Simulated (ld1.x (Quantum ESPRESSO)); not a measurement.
# Pseudopotential generation for Se: PAW, PBE

Aim: build the potential from the settings below, then test how well it stands in for the atom: other configurations, scattering, ghost states and the plane-wave cutoff that it needs.

Program: ld1.x (Quantum ESPRESSO) 7.5. Reference atom: PBE, scalar-relativistic, spherical and spin-unpolarised. All values are calculated.

### 1 The design

The settings as typed:

* element: selenium (Se, Z = 34)
* type: PAW
* frozen core: [Ne]
* valence charge: 24
* reference configuration: 3s2 3p6 3d10 4s2 4p1 (charge +3)
* partial waves: 3s (bound): rcut 0.80, rcutus 1.05 bohr; 4s (bound): rcut 0.80, rcutus 1.05 bohr; 3p (bound): rcut 0.80, rcutus 1.10 bohr; 4p (bound): rcut 0.80, rcutus 1.10 bohr; 3d (bound): rcut 0.65, rcutus 0.85 bohr; 3d channel at -4.55 Ry: rcut 0.65, rcutus 0.85 bohr
* local potential: all-electron potential smoothed inside 0.90 bohr (lloc = -1)
* core correction: Bessel-smoothed model core inside 0.55 bohr
* augmentation charge: BESSEL, radius 0.70 bohr

The nodes and maxima of the atom's own shells, from an earlier all-electron run, set the scale for the radii.

All-electron outer shells of the reference configuration (PBE, scalar-relativistic, ld1.x):

```csv
shell,level (eV),outermost node (bohr),outermost maximum (bohr)
2p,-1450.43,–,0.13
3s,-249.95,0.24,0.50
3p,-189.41,0.21,0.50
3d,-89.44,–,0.45
4s,-49.32,0.70,1.45
4p,-36.41,0.73,1.65
4f,-9.48,–,3.85
```

### 2 Generation

The input, Se.in:

```
 &input
   title='Se', zed=34., rel=1, dft='PBE', iswitch=3,
   config='[Ar] 3d10 4s2 4p1',
   nld=3, rlderiv=1.20, eminld=-20.0, emaxld=5.0, deld=0.04
 /
 &inputp
   pseudotype=3, lpaw=.true., tm=.true., lloc=-1, rcloc=0.90,
   nlcc=.true., new_core_ps=.true., rcore=0.55,
   which_augfun='BESSEL', rmatch_augfun=0.70,
   file_pseudopw='Se.UPF', file_wfcaegen='ae.wfc', file_wfcncgen='nc.wfc', file_beta='beta', file_chi='chi', file_wfcusgen='us.wfc'
 /
6
3S  1  0   2.00   0.00  0.80  1.05  0.0
4S  2  0   2.00   0.00  0.80  1.05  0.0
3P  2  1   6.00   0.00  0.80  1.10  0.0
4P  3  1   1.00   0.00  0.80  1.10  0.0
3D  3  2  10.00   0.00  0.65  0.85  0.0
3D  3  2   0.00  -4.55  0.65  0.85  0.0
 &test
   configts(1)='3s2 3p6 3d10 4s2 4p1'
 /
```

Started as:

```
$ ld1.x < Se.in > Se.out
```

The output, Se.out (without the banner and most projector matrices):

```text
     Program LD1 v.7.5
     --------------------------- All-electron run ----------------------------

     Se
     scalar relativistic calculation

     atomic number is 34.00
     dft =PBE   lsd =0 sic =0 latt =0  beta=0.20 tr2=1.0E-14
     Exchange-correlation= PBE
                           (   1   4   3   4   0   0   0)
     mesh =1211 r(mesh) =  99.34906 a.u. xmin = -7.00 dx = 0.01250
     1 Ry =  13.60569312 eV, c = 137.03599908

     n l     nl                  e(Ry)          e(Ha)          e(eV)
     1 0     1S 1( 2.00)      -921.8507      -460.9253    -12542.4176
     2 0     2S 1( 2.00)      -120.8283       -60.4142     -1643.9533
     2 1     2P 1( 6.00)      -106.6049       -53.3024     -1450.4335
     3 0     3S 1( 2.00)       -18.3713        -9.1857      -249.9546
     3 1     3P 1( 6.00)       -13.9211        -6.9606      -189.4067
     3 2     3D 1(10.00)        -6.5738        -3.2869       -89.4415
     4 0     4S 1( 2.00)        -3.6250        -1.8125       -49.3212
     4 1     4P 1( 1.00)        -2.6764        -1.3382       -36.4139

     final scf error:  4.8E-15 reached in  38 iterations

     Etot =   -4855.369484 Ry,   -2427.684742 Ha,  -66060.667193 eV

     Ekin =    4954.807416 Ry,    2477.403708 Ha,   67413.589183 eV
     Encl =  -11623.299579 Ry,   -5811.649790 Ha, -158143.047150 eV
     Eh   =    1986.710905 Ry,     993.355452 Ha,   27030.578896 eV
     Exc  =    -173.588225 Ry,     -86.794113 Ha,   -2361.788123 eV

     normalization and overlap integrals

     s(1S/1S) =  1.000000  <r> =   0.0441  <r2> =    0.0026  r(max) =   0.0287
     s(2S/2S) =  1.000000  <r> =   0.1959  <r2> =    0.0453  r(max) =   0.1651
     s(2P/2P) =  1.000000  <r> =   0.1711  <r2> =    0.0358  r(max) =   0.1318
     s(3S/3S) =  1.000000  <r> =   0.5737  <r2> =    0.3789  r(max) =   0.5021
     s(3P/3P) =  1.000000  <r> =   0.5890  <r2> =    0.4068  r(max) =   0.5021
     s(3D/3D) =  1.000000  <r> =   0.6264  <r2> =    0.4887  r(max) =   0.4544
     s(4S/4S) =  1.000000  <r> =   1.6395  <r2> =    3.0409  r(max) =   1.4530
     s(4P/4P) =  1.000000  <r> =   1.8829  <r2> =    4.0347  r(max) =   1.6465

     ------------------------ End of All-electron run ------------------------

     --------------------- Generating PAW atomic setup --------------------

      Generating local potential from pseudized AE potential:
      Matching radius rcloc =   0.9000

      Local pseudo, rcloc= 0.904 Estimated cut-off energy=    28.99 Ry

      Computing core charge for nlcc:

       r > 0.55 : true rho core
      Core charge pseudized with two Bessel functions
      Integrated core pseudo-charge :   0.62
      Wfc-us  3S rcutus= 1.050  Estimated cut-off energy=    50.61 Ry
      Wfc-us  4S rcutus= 1.050  Estimated cut-off energy=   104.94 Ry
      Wfc-us  3P rcutus= 1.104  Estimated cut-off energy=    71.04 Ry
      Wfc-us  4P rcutus= 1.104  Estimated cut-off energy=   135.44 Ry
      Wfc-us  3D rcutus= 0.860  Estimated cut-off energy=   157.93 Ry
      Wfc-us  3D rcutus= 0.860  Estimated cut-off energy=   175.26 Ry

     Required augmentation: BESSEL   radius:    0.700000
     Suggested rho cutoff for augmentation: 200.48 Ry

     Estimated PAW energy = -851.768439 Ryd

     The PAW screened D coefficients
     7.03785    11.28456     0.00000     0.00000     0.00000     0.00000
    11.28456     7.60554     0.00000     0.00000     0.00000     0.00000
     0.00000     0.00000    -7.98438     2.25906     0.00000     0.00000
     0.00000     0.00000     2.25906    -0.02773     0.00000     0.00000
     0.00000     0.00000     0.00000     0.00000    -7.34838    -4.18102
     0.00000     0.00000     0.00000     0.00000    -4.18102    -2.36376

     The PAW descreened D coefficients (US)
     4.92177    -1.98097     0.00000     0.00000     0.00000     0.00000
    -1.98097    -4.74412     0.00000     0.00000     0.00000     0.00000
     0.00000     0.00000    11.28834    -6.69271     0.00000     0.00000
     0.00000     0.00000    -6.69271   -14.95176     0.00000     0.00000
     0.00000     0.00000     0.00000     0.00000     6.12332     4.04323
     0.00000     0.00000     0.00000     0.00000     4.04323     2.65413

     ------------------- End of pseudopotential generation -------------------

     [... the all-electron block is printed once more ...]


     Computing logarithmic derivative in   1.19711
     Computing logarithmic derivative in   1.19711
     Computing the partial wave expansion
     R is outside the sphere for l=    0 j= 0.00
     R is outside the sphere for l=    0 j= 0.00
     R is outside the sphere for l=    1 j= 0.00
     R is outside the sphere for l=    1 j= 0.00
     R is outside the sphere for l=    2 j= 0.00
     R is outside the sphere for l=    2 j= 0.00

     ---------------------- Testing the pseudopotential ----------------------

     Se
     scalar relativistic calculation

     atomic number is 34.00   valence charge is 24.00
     dft = SLA  PW   PBX  PBC   lsd =0 sic =0 latt =0  beta=0.20 tr2=1.0E-14
     mesh =1211 r(mesh) =  99.34906 xmin = -7.00 dx = 0.01250

     n l     nl             e AE (Ry)        e PS (Ry)    De AE-PS (Ry)
     1 0     3S   1( 2.00)      -18.37133      -18.37086       -0.00047
     2 1     3P   1( 6.00)      -13.92114      -13.92065       -0.00049
     3 2     3D   1(10.00)       -6.57383       -6.57342       -0.00040
     2 0     4S   1( 2.00)       -3.62504       -3.62495       -0.00009
     3 1     4P   1( 1.00)       -2.67637       -2.67631       -0.00007

     eps = 1.4E-15  iter =  8

     Etot =   -4855.369484 Ry,   -2427.684742 Ha,  -66060.667193 eV
     Etotps =  -851.768523 Ry,    -425.884262 Ha,  -11588.901137 eV

     Ekin =     810.992704 Ry,     405.496352 Ha,   11034.117856 eV
     Encl =   -2051.356158 Ry,   -1025.678079 Ha,  -27910.122373 eV
     Ehrt =     562.184242 Ry,     281.092121 Ha,    7648.906281 eV
     Ecxc =    -173.589311 Ry,     -86.794656 Ha,   -2361.802902 eV
     (Ecc =      -1.377995 Ry,      -0.688997 Ha,     -18.748573 eV)

     ---------------------- End of pseudopotential test ----------------------
```

It took 4.5 s on 1 thread of AMD EPYC 9R14, shared host. This counts the later configuration tests of the new file too.

Partial waves on a coarse radial grid (AE all-electron, PS pseudo):

```tsv
r (bohr)	3s AE	3s PS	4s AE	4s PS
0.055	0.0337	0.2702	0.0101	0.2941
0.110	-0.7253	0.5296	-0.2550	0.5650
0.165	-0.7028	0.7682	-0.2352	0.7916
0.220	-0.2086	0.9770	-0.0471	0.9580
0.275	0.3872	1.1490	0.1684	1.0542
0.330	0.8890	1.2793	0.3350	1.0773
0.385	1.2320	1.3652	0.4270	1.0313
0.440	1.4192	1.4069	0.4460	0.9258
0.495	1.4811	1.4064	0.4059	0.7748
0.550	1.4535	1.3682	0.3231	0.5943
0.605	1.3686	1.2983	0.2131	0.4004
0.660	1.2510	1.2039	0.0883	0.2072
0.715	1.1187	1.0927	-0.0417	0.0255
0.770	0.9838	0.9727	-0.1699	-0.1378
0.825	0.8539	0.8510	-0.2915	-0.2798
0.880	0.7333	0.7335	-0.4036	-0.4012
0.935	0.6245	0.6250	-0.5041	-0.5044
0.990	0.5280	0.5282	-0.5924	-0.5926
1.045	0.4439	0.4439	-0.6680	-0.6680
1.100	0.3712	0.3712	-0.7314	-0.7314
1.155	0.3092	0.3092	-0.7830	-0.7830
1.210	0.2566	0.2566	-0.8236	-0.8236
1.265	0.2122	0.2122	-0.8540	-0.8540
1.320	0.1751	0.1751	-0.8752	-0.8752
1.375	0.1441	0.1441	-0.8880	-0.8880
1.430	0.1184	0.1184	-0.8935	-0.8935
```

### 3 Configuration tests

The input, Se.test.in:

```
 &input
   title='Se', zed=34., rel=1, dft='PBE', iswitch=2,
   config='[Ar] 3d10 4s2 4p1'
 /
 &test
   file_pseudo='Se.UPF', nconf=8,
   configts(1)='3s2 3p6 3d10 4s2 4p1',
   configts(2)='3s2 3p6 3d10 4s2 4p4',
   configts(3)='3s2 3p6 3d10 4s2 4p3',
   configts(4)='3s2 3p6 3d10 4s2 4p2',
   configts(5)='3s2 3p6 3d10 4s0 4p6',
   configts(6)='3s1 3p6 3d10 4s2 4p4',
   configts(7)='3s2 3p6 3d9 4s2 4p5',
   configts(8)='3s2 3p6 3d10 4s1 4p5'
 /
```

Started as:

```
$ ld1.x < Se.test.in > Se.test.out
```

Se.test.out, the pseudopotential blocks:

```text
     ---------------------- Testing the pseudopotential ----------------------

     Se
     scalar relativistic calculation

     atomic number is 34.00   valence charge is 24.00
     dft =SLA  PW   PBX  PBC   lsd =0 sic =0 latt =0  beta=0.20 tr2=1.0E-14
     mesh =1211 r(mesh) =  99.34906 xmin = -7.00 dx = 0.01250

     n l     nl             e AE (Ry)        e PS (Ry)    De AE-PS (Ry)
     1 0     3S   1( 2.00)      -18.37133      -18.37086       -0.00047
     2 1     3P   1( 6.00)      -13.92114      -13.92065       -0.00049
     3 2     3D   1(10.00)       -6.57383       -6.57342       -0.00040
     2 0     4S   1( 2.00)       -3.62504       -3.62495       -0.00009
     3 1     4P   1( 1.00)       -2.67637       -2.67631       -0.00007

     eps = 1.4E-15  iter =  8

     Etot =   -4855.369484 Ry,   -2427.684742 Ha,  -66060.667193 eV
     Etotps =  -851.768523 Ry,    -425.884262 Ha,  -11588.901137 eV

     Ekin =     810.992704 Ry,     405.496352 Ha,   11034.117857 eV
     Encl =   -2051.356158 Ry,   -1025.678079 Ha,  -27910.122373 eV
     Ehrt =     562.184242 Ry,     281.092121 Ha,    7648.906281 eV
     Ecxc =    -173.589311 Ry,     -86.794656 Ha,   -2361.802902 eV
     (Ecc =      -1.377995 Ry,      -0.688997 Ha,     -18.748573 eV)

     ---------------------- End of pseudopotential test ----------------------

     ---------------------- Testing the pseudopotential ----------------------

     Se
     [...]
     n l     nl             e AE (Ry)        e PS (Ry)    De AE-PS (Ry)
     1 0     3S   1( 2.00)      -15.69293      -15.71237        0.01944  !
     2 1     3P   1( 6.00)      -11.24384      -11.26252        0.01868  !
     3 2     3D   1(10.00)       -3.90463       -3.92336        0.01873  !
     2 0     4S   1( 2.00)       -1.27058       -1.27136        0.00078
     3 1     4P   1( 4.00)       -0.47858       -0.47996        0.00138

     eps = 1.0E-14  iter = 18

     Etot =   -4859.930912 Ry,   -2429.965456 Ha,  -66122.728588 eV
     Etotps =  -856.334552 Ry,    -428.167276 Ha,  -11651.025129 eV
     dEtot_ae =      -4.561428 Ry
     dEtot_ps =      -4.566029 Ry,   Delta E=       0.004601 Ry

     [...]
     ---------------------- End of pseudopotential test ----------------------

     ---------------------- Testing the pseudopotential ----------------------

     Se
     [...]
     n l     nl             e AE (Ry)        e PS (Ry)    De AE-PS (Ry)
     1 0     3S   1( 2.00)      -16.46489      -16.47836        0.01347  !
     2 1     3P   1( 6.00)      -12.01567      -12.02830        0.01263  !
     3 2     3D   1(10.00)       -4.67522       -4.68853        0.01332  !
     2 0     4S   1( 2.00)       -1.97407       -1.97462        0.00055
     3 1     4P   1( 3.00)       -1.13236       -1.13403        0.00168

     eps = 7.3E-15  iter = 19

     Etot =   -4859.133820 Ry,   -2429.566910 Ha,  -66111.883602 eV
     Etotps =  -855.535757 Ry,    -427.767878 Ha,  -11640.156963 eV
     dEtot_ae =      -3.764337 Ry
     dEtot_ps =      -3.767234 Ry,   Delta E=       0.002897 Ry

     [...]
     ---------------------- End of pseudopotential test ----------------------

     ---------------------- Testing the pseudopotential ----------------------

     Se
     [...]
     n l     nl             e AE (Ry)        e PS (Ry)    De AE-PS (Ry)
     1 0     3S   1( 2.00)      -17.36497      -17.37131        0.00634  !
     2 1     3P   1( 6.00)      -12.91542      -12.92106        0.00565  !
     3 2     3D   1(10.00)       -5.57233       -5.57888        0.00654  !
     2 0     4S   1( 2.00)       -2.76610       -2.76622        0.00012
     3 1     4P   1( 2.00)       -1.87154       -1.87284        0.00129

     eps = 6.0E-15  iter = 17

     Etot =   -4857.638255 Ry,   -2428.819128 Ha,  -66091.535400 eV
     Etotps =  -854.038385 Ry,    -427.019192 Ha,  -11619.784177 eV
     dEtot_ae =      -2.268771 Ry
     dEtot_ps =      -2.269862 Ry,   Delta E=       0.001090 Ry

     [...]
     ---------------------- End of pseudopotential test ----------------------

     ---------------------- Testing the pseudopotential ----------------------

     Se
     [...]
     n l     nl             e AE (Ry)        e PS (Ry)    De AE-PS (Ry)
     1 0     3S   1( 2.00)      -15.92822      -15.88065       -0.04757  !
     2 1     3P   1( 6.00)      -11.47791      -11.42556       -0.05235  !
     3 2     3D   1(10.00)       -4.13339       -4.09466       -0.03873  !
     2 0     4S   1( 0.00)       -1.38798       -1.36971       -0.01827  !
     3 1     4P   1( 6.00)       -0.56637       -0.56469       -0.00168

     eps = 3.3E-15  iter = 16

     Etot =   -4858.316587 Ry,   -2429.158293 Ha,  -66100.764575 eV
     Etotps =  -854.734374 Ry,    -427.367187 Ha,  -11629.253592 eV
     dEtot_ae =      -2.947103 Ry
     dEtot_ps =      -2.965851 Ry,   Delta E=       0.018748 Ry

     [...]
     ---------------------- End of pseudopotential test ----------------------

     ---------------------- Testing the pseudopotential ----------------------

     Se
     [...]
     n l     nl             e AE (Ry)        e PS (Ry)    De AE-PS (Ry)
     1 0     3S   1( 1.00)      -17.44158      -17.20973       -0.23185  !
     2 1     3P   1( 6.00)      -12.97593      -12.73628       -0.23965  !
     3 2     3D   1(10.00)       -5.59710       -5.38828       -0.20881  !
     2 0     4S   1( 2.00)       -2.18119       -2.11902       -0.06217  !
     3 1     4P   1( 4.00)       -1.27029       -1.27081        0.00052

     eps = 4.7E-16  iter = 20

     Etot =   -4843.386223 Ry,   -2421.693112 Ha,  -65897.626628 eV
     Etotps =  -839.864818 Ry,    -419.932409 Ha,  -11426.942972 eV
     dEtot_ae =      11.983261 Ry
     dEtot_ps =      11.903706 Ry,   Delta E=       0.079555 Ry

     [...]
     ---------------------- End of pseudopotential test ----------------------

     ---------------------- Testing the pseudopotential ----------------------

     Se
     [...]
     n l     nl             e AE (Ry)        e PS (Ry)    De AE-PS (Ry)
     1 0     3S   1( 2.00)      -16.58063      -16.38196       -0.19867  !
     2 1     3P   1( 6.00)      -12.11407      -11.90837       -0.20570  !
     3 2     3D   1( 9.00)       -4.75108       -4.57208       -0.17901  !
     2 0     4S   1( 2.00)       -1.43513       -1.38502       -0.05011  !
     3 1     4P   1( 5.00)       -0.57288       -0.56959       -0.00329

     eps = 7.3E-15  iter = 23

     Etot =   -4856.133039 Ry,   -2428.066519 Ha,  -66071.055886 eV
     Etotps =  -852.592103 Ry,    -426.296052 Ha,  -11600.106513 eV
     dEtot_ae =      -0.763555 Ry
     dEtot_ps =      -0.823580 Ry,   Delta E=       0.060025 Ry

     [...]
     ---------------------- End of pseudopotential test ----------------------

     ---------------------- Testing the pseudopotential ----------------------

     Se
     [...]
     n l     nl             e AE (Ry)        e PS (Ry)    De AE-PS (Ry)
     1 0     3S   1( 2.00)      -15.81315      -15.80994       -0.00321
     2 1     3P   1( 6.00)      -11.36346      -11.35773       -0.00572  !
     3 2     3D   1(10.00)       -4.02159       -4.02134       -0.00026
     2 0     4S   1( 1.00)       -1.33128       -1.32538       -0.00590  !
     3 1     4P   1( 5.00)       -0.52385       -0.52428        0.00042

     eps = 7.4E-15  iter = 23

     Etot =   -4859.131139 Ry,   -2429.565570 Ha,  -66111.847122 eV
     Etotps =  -855.537887 Ry,    -427.768944 Ha,  -11640.185946 eV
     dEtot_ae =      -3.761655 Ry
     dEtot_ps =      -3.769364 Ry,   Delta E=       0.007709 Ry

     [...]
     ---------------------- End of pseudopotential test ----------------------
```

The tests as a table, with energies relative to 3s2 3p6 3d10 4s2 4p1.

```tsv
valence configuration	charge	ΔE all-electron (eV)	error AE − PS (meV)
3s2 3p6 3d10 4s2 4p4	0	-62.061	+63
3s2 3p6 3d10 4s2 4p3	+1	-51.216	+39
3s2 3p6 3d10 4s2 4p2	+2	-30.868	+15
3s2 3p6 3d10 4s0 4p6	0	-40.097	+255
3s1 3p6 3d10 4s2 4p4	+1	163.041	+1082
3s2 3p6 3d9 4s2 4p5	0	-10.389	+817
3s2 3p6 3d10 4s1 4p5	0	-51.180	+105
```

### 4 Does it scatter like the atom?

Taken from the files of the generation run. The phase is arctan(r·u′/u) with u = r·R, unwrapped, with energies in Ry. A pole is an energy at which the radial function vanishes at the test radius. The pseudo phase is shifted by a multiple of π to meet the all-electron one at the reference energy. Levels narrower than the energy grid can be missing from the poles. Left out: p, where the overlap operator is not positive , so their phases aren't trusted. The last column is the largest difference on the grid between −1 and +1 Ry.

```tsv
channel	radius (bohr)	reference (Ry)	poles AE	poles PS	window around the reference with phases within 0.05 rad (Ry)	largest difference near zero (rad)
s	1.20	-3.63	-17.85	-17.84	the whole range	0.004
d	1.20	-6.57	-5.55	-5.55	the whole range	0.001
```

Phases (rad) along the scan:

```tsv
E (Ry)	s AE	s PS	d AE	d PS
-20.00	1.168	1.169	1.362	1.362
-19.04	0.541	0.542	1.355	1.355
-18.08	-1.501	-1.500	1.348	1.348
-17.12	-1.673	-1.673	1.339	1.339
-16.16	-1.730	-1.729	1.329	1.329
-15.20	-1.762	-1.762	1.317	1.317
-14.24	-1.787	-1.787	1.304	1.304
-13.28	-1.809	-1.809	1.287	1.287
-12.32	-1.831	-1.831	1.266	1.266
-11.36	-1.853	-1.853	1.238	1.238
-10.40	-1.878	-1.878	1.196	1.196
-9.44	-1.906	-1.906	1.127	1.127
-8.48	-1.939	-1.939	0.979	0.979
-7.52	-1.980	-1.980	0.407	0.407
-6.56	-2.031	-2.031	-1.159	-1.158
-5.60	-2.098	-2.098	-1.561	-1.561
-4.64	-2.190	-2.190	-1.691	-1.691
-3.68	-2.321	-2.321	-1.765	-1.765
-2.72	-2.518	-2.517	-1.822	-1.823
-1.76	-2.812	-2.811	-1.876	-1.876
-0.80	-3.209	-3.207	-1.933	-1.933
0.16	-3.618	-3.614	-2.001	-2.002
1.12	-3.933	-3.929	-2.090	-2.091
2.08	-4.145	-4.140	-2.215	-2.217
3.04	-4.285	-4.281	-2.403	-2.407
4.00	-4.383	-4.378	-2.701	-2.708
4.96	-4.454	-4.449	-3.137	-3.147
```

### 5 Cutoff and ghost test in a Bessel basis

A separate test, outside the generator: the pseudo-atom's Hamiltonian at the reference potential is diagonalised in spherical Bessel functions j_l(qr) that vanish at 20 bohr, with q² up to the cutoff.

No cutoffs are read. The overlap operator is not positive in p (lowest eigenvalue -1.304), so the test is not defined there. The ghost test is not conclusive.

### 6 Results

| quantity | value |
| --- | --- |
| cutoffs | not determined |
| bound ghosts | not determined |
| largest test error (AE − PS) | +1082 meV, for 3s1 3p6 3d10 4s2 4p4 |
| largest phase difference near zero energy, channels read | 0.004 rad |
| lowest eigenvalue of the overlap (Bessel basis) | -1.304 (p) |

**Reading.** The overlap operator is not positive definite in p, so a plane-wave run would break down once the basis is large enough. The worst unpolarised test, 3s1 3p6 3d10 4s2 4p4, is off by 1082 meV on 163.0 eV; by total energies transferability rates as poor. No cutoffs are read. Ghosts could not be judged. Near zero energy the phases of the channels with partial waves that could be evaluated agree within 0.004 rad. All of this concerns the isolated atom, not yet a solid.
